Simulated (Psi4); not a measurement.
# BP86/def2-QZVP (density fitting, core potential, sweep point 5) run of PbSe (SMILES [Se][Pb])

What is the energy change on altering one bond length of PbSe at BP86/def2-QZVP (density fitting, core potential, sweep point 5)? The job is set up through a Python script.

The calculation is run with Psi4 1.11.

## (1) The molecule

PbSe has 2 atoms, charge 0, and is taken as a singlet. SMILES: `[Se][Pb]`. The coordinates come from a PBE0-D4/def2-TZVP relaxation.

Bond lengths: Se1–Pb2 2.402 Å.

## (2) A single-point energy at BP86/def2-QZVP (density fitting, core potential, sweep point 5)

Contents of calc.py:

```python
import psi4

psi4.set_memory('1600 MB')
psi4.set_num_threads(1)
psi4.set_output_file('psi4.out', False)

geom = psi4.geometry("""
0 1
Se     0.00000000     0.00000000    -0.00941084
Pb     0.00000000     0.00000000     4.52999477
units au
symmetry c1
""")

psi4.set_options({
    'basis': 'def2-QZVP',
    'reference': 'rks',
    'puream': True,
    'scf_type': 'df',
    'dft_radial_points': 99,
    'dft_spherical_points': 590,
})

e_tot = psi4.energy('BP86')
print('E =', round(e_tot, 9))
for k, v in sorted(psi4.core.scalar_variables().items()):
    print(f'{k:45s} {v:18.10f}')
```

Launch:

```console
python calc.py
```

psi4.out:

```text
[...]
    !!!  WARNING: ECP capability is in beta. Please check occupations closely.  !!!
[...]
  Running in c1 symmetry.
[...]
  Nuclear repulsion =  164.779282633877699
[...]
  Multiplicity = 1
[...]
  Nalpha       = 28
  Nbeta        = 28
[...]
    Number of basis functions: 157
[...]
   @DF-RKS iter   1: -2593.60831687360542   -2.26051e+00   2.08781e-02 ADIIS/DIIS
[...]
   @DF-RKS iter  12: -2594.97051983550637   -2.80571e-07   8.24284e-07 DIIS
[...]
    Orbital Energies [Eh]
    ---------------------
    Doubly Occupied:
       1A   -452.203333     2A    -57.393065     3A    -51.540665
       4A    -51.540665     5A    -51.540558     6A     -7.514661
       7A     -5.501790     8A     -5.501360     9A     -5.501360
      10A     -5.342086    11A     -3.215006    12A     -3.215006
      13A     -3.206935    14A     -1.942073    15A     -1.941414
      16A     -1.941414    17A     -1.940880    18A     -1.940879
      19A     -0.800093    20A     -0.798854    21A     -0.798853
      22A     -0.792347    23A     -0.792347    24A     -0.596038
      25A     -0.444704    26A     -0.230605    27A     -0.220971
      28A     -0.220971
[...]
  @DF-RKS Final Energy: -2594.97051983550637
   => Energetics <=
    Nuclear Repulsion Energy =            164.7792826338776990
    One-Electron Energy =               -4009.7076896891812794
    Two-Electron Energy =                1353.5749577901856355
    DFT Exchange-Correlation Energy =    -103.6170705703883215
    Empirical Dispersion Energy =           0.0000000000000000
    VV10 Nonlocal Energy =                  0.0000000000000000
    Total Energy =                      -2594.9705198355063658
[...]
 Multipole Moments:
 ------------------------------------------------------------------------------------
     Multipole            Electronic (a.u.)      Nuclear  (a.u.)        Total (a.u.)
 ------------------------------------------------------------------------------------
 L = 1.  Multiply by 2.5417464519 to convert [e a0] to [Debye]
 Dipole X            :         -0.0000018            0.0000000           -0.0000018
 Dipole Y            :          0.0000055            0.0000000            0.0000055
 Dipole Z            :         85.1294383          -83.7743233            1.3551150
 Magnitude           :                                                    1.3551150
[...]
```

The script printed:

```text
E = -2594.970519836
CURRENT ENERGY                                  -2594.9705198355
CURRENT REFERENCE ENERGY                        -2594.9705198355
DD SOLVATION ENERGY                                 0.0000000000
DFT FUNCTIONAL TOTAL ENERGY                     -2594.9705198355
DFT TOTAL ENERGY                                -2594.9705198355
DFT VV10 ENERGY                                     0.0000000000
DFT XC ENERGY                                    -103.6170705704
GRID ELECTRONS ALPHA                               27.9999994956
GRID ELECTRONS BETA                                27.9999994956
GRID ELECTRONS TOTAL                               55.9999989912
NUCLEAR REPULSION ENERGY                          164.7792826339
ONE-ELECTRON ENERGY                             -4009.7076896892
PCM POLARIZATION ENERGY                             0.0000000000
PE ENERGY                                           0.0000000000
SCF ITERATION ENERGY                            -2594.9705198355
SCF ITERATIONS                                     12.0000000000
SCF TOTAL ENERGY                                -2594.9705198355
TWO-ELECTRON ENERGY                              1353.5749577902
XC GRID RADIAL POINTS                              99.0000000000
XC GRID SPHERICAL POINTS                          590.0000000000
XC GRID TOTAL POINTS                           109425.0000000000
```

Wall time 13 s (1 thread of Intel Xeon at 2.70GHz, shared host); peak memory 0.75 GiB.

## (3) The distorted shape, same level

Contents of job.py:

```python
import psi4

psi4.set_memory(1600000000)
psi4.set_num_threads(1)
psi4.core.set_output_file('output.dat', False)

mol = psi4.geometry("""
0 1
Se     0.00000000     0.00000000    -3.64099202
Pb     0.00000000     0.00000000     4.52999477
units au
symmetry c1
""")

psi4.set_options(dict(reference='rks', puream=True, scf_type='df', dft_radial_points=99, dft_spherical_points=590))

E, wfn = psi4.energy("bp86/def2-QZVP", molecule=mol, return_wfn=True)
print(f'total energy {E:.8f} hartree = {E * 27.211386:.5f} eV')
for k, v in sorted(psi4.core.scalar_variables().items()):
    print(f'{k:45s} {v:18.10f}')
```

Launch:

```console
python job.py
```

output.dat:

```text
[...]
    !!!  WARNING: ECP capability is in beta. Please check occupations closely.  !!!
[...]
  Running in c1 symmetry.
[...]
  Nuclear repulsion =   91.543410756144411
[...]
  Multiplicity = 1
[...]
  Nalpha       = 28
  Nbeta        = 28
[...]
    Number of basis functions: 157
[...]
   @DF-RKS iter   1: -2590.14694519897694    9.39484e-01   1.99822e-02 DIIS/ADIIS
[...]
   @DF-RKS iter  96: -2594.81006124819714   -2.98324e-07   4.56356e-07 DIIS
[...]
    Orbital Energies [Eh]
    ---------------------
    Doubly Occupied:
       1A   -452.200228     2A    -57.388167     3A    -51.536563
       4A    -51.535710     5A    -51.535710     6A     -7.507935
       7A     -5.496353     8A     -5.493931     9A     -5.493931
      10A     -5.389816    11A     -3.260352    12A     -3.260352
      13A     -3.258466    14A     -1.935317    15A     -1.934733
      16A     -1.934733    17A     -1.932965    18A     -1.932963
      19A     -0.841504    20A     -0.841504    21A     -0.839391
      22A     -0.839391    23A     -0.838620    24A     -0.548944
      25A     -0.497911    26A     -0.193934    27A     -0.181942
      28A     -0.181942
[...]
  @DF-RKS Final Energy: -2594.81006124819714
   => Energetics <=
    Nuclear Repulsion Energy =             91.5434107561444108
    One-Electron Energy =               -3862.5948541064749406
    Two-Electron Energy =                1279.6847930136198102
    DFT Exchange-Correlation Energy =    -103.4434109114867084
    Empirical Dispersion Energy =           0.0000000000000000
    VV10 Nonlocal Energy =                  0.0000000000000000
    Total Energy =                      -2594.8100612481971439
[...]
 Multipole Moments:
 ------------------------------------------------------------------------------------
     Multipole            Electronic (a.u.)      Nuclear  (a.u.)        Total (a.u.)
 ------------------------------------------------------------------------------------
 L = 1.  Multiply by 2.5417464519 to convert [e a0] to [Debye]
 Dipole X            :         -0.0000028            0.0000000           -0.0000028
 Dipole Y            :         -0.0000014            0.0000000           -0.0000014
 Dipole Z            :        153.7495717         -150.7948282            2.9547435
 Magnitude           :                                                    2.9547435
[...]
```

Standard output:

```text
total energy -2594.81006125 hartree = -70608.37817 eV
CURRENT ENERGY                                  -2594.8100612482
CURRENT REFERENCE ENERGY                        -2594.8100612482
DD SOLVATION ENERGY                                 0.0000000000
DFT FUNCTIONAL TOTAL ENERGY                     -2594.8100612482
DFT TOTAL ENERGY                                -2594.8100612482
DFT VV10 ENERGY                                     0.0000000000
DFT XC ENERGY                                    -103.4434109115
GRID ELECTRONS ALPHA                               28.0000002693
GRID ELECTRONS BETA                                28.0000002693
GRID ELECTRONS TOTAL                               56.0000005387
NUCLEAR REPULSION ENERGY                           91.5434107561
ONE-ELECTRON ENERGY                             -3862.5948541065
PCM POLARIZATION ENERGY                             0.0000000000
PE ENERGY                                           0.0000000000
SCF ITERATION ENERGY                            -2594.8100612482
SCF ITERATIONS                                     96.0000000000
SCF TOTAL ENERGY                                -2594.8100612482
TWO-ELECTRON ENERGY                              1279.6847930136
XC GRID RADIAL POINTS                              99.0000000000
XC GRID SPHERICAL POINTS                          590.0000000000
XC GRID TOTAL POINTS                           109836.0000000000
```

Run time: 50 s. Hardware: 1 thread of Intel Xeon at 2.70GHz, shared host; peak memory 0.69 GiB.

## (4) What came out

Level: BP86/def2-QZVP (density fitting, core potential, sweep point 5).

| quantity | value |
| --- | --- |
| first shape: total energy | -2594.97052 Eh |
| first shape: dipole moment | 3.44 D |
| first shape: HOMO energy | -6.01 eV |
| first shape: LUMO energy | -3.26 eV |
| first shape: HOMO–LUMO gap | 2.75 eV |
| distorted shape: total energy | -2594.81006 Eh |
| distorted shape: dipole moment | 7.51 D |
| distorted shape: HOMO energy | -4.95 eV |
| distorted shape: LUMO energy | -4.75 eV |
| distorted shape: HOMO–LUMO gap | 0.20 eV |
| energy change with the Se1–Pb2 bond stretched from 2.402 to 4.324 Å | 4.366 eV |

One bond (distorted shape) is far stretched, which a spin-restricted single reference describes badly; a broken-symmetry solution may lie lower. With the Se1–Pb2 bond stretched from 2.402 to 4.324 Å the energy rises by 4.37 eV (421 kJ/mol). The first shape isn't relaxed at this level, so the change isn't measured from a minimum. A restricted reference can't describe the breaking bond well at this length.
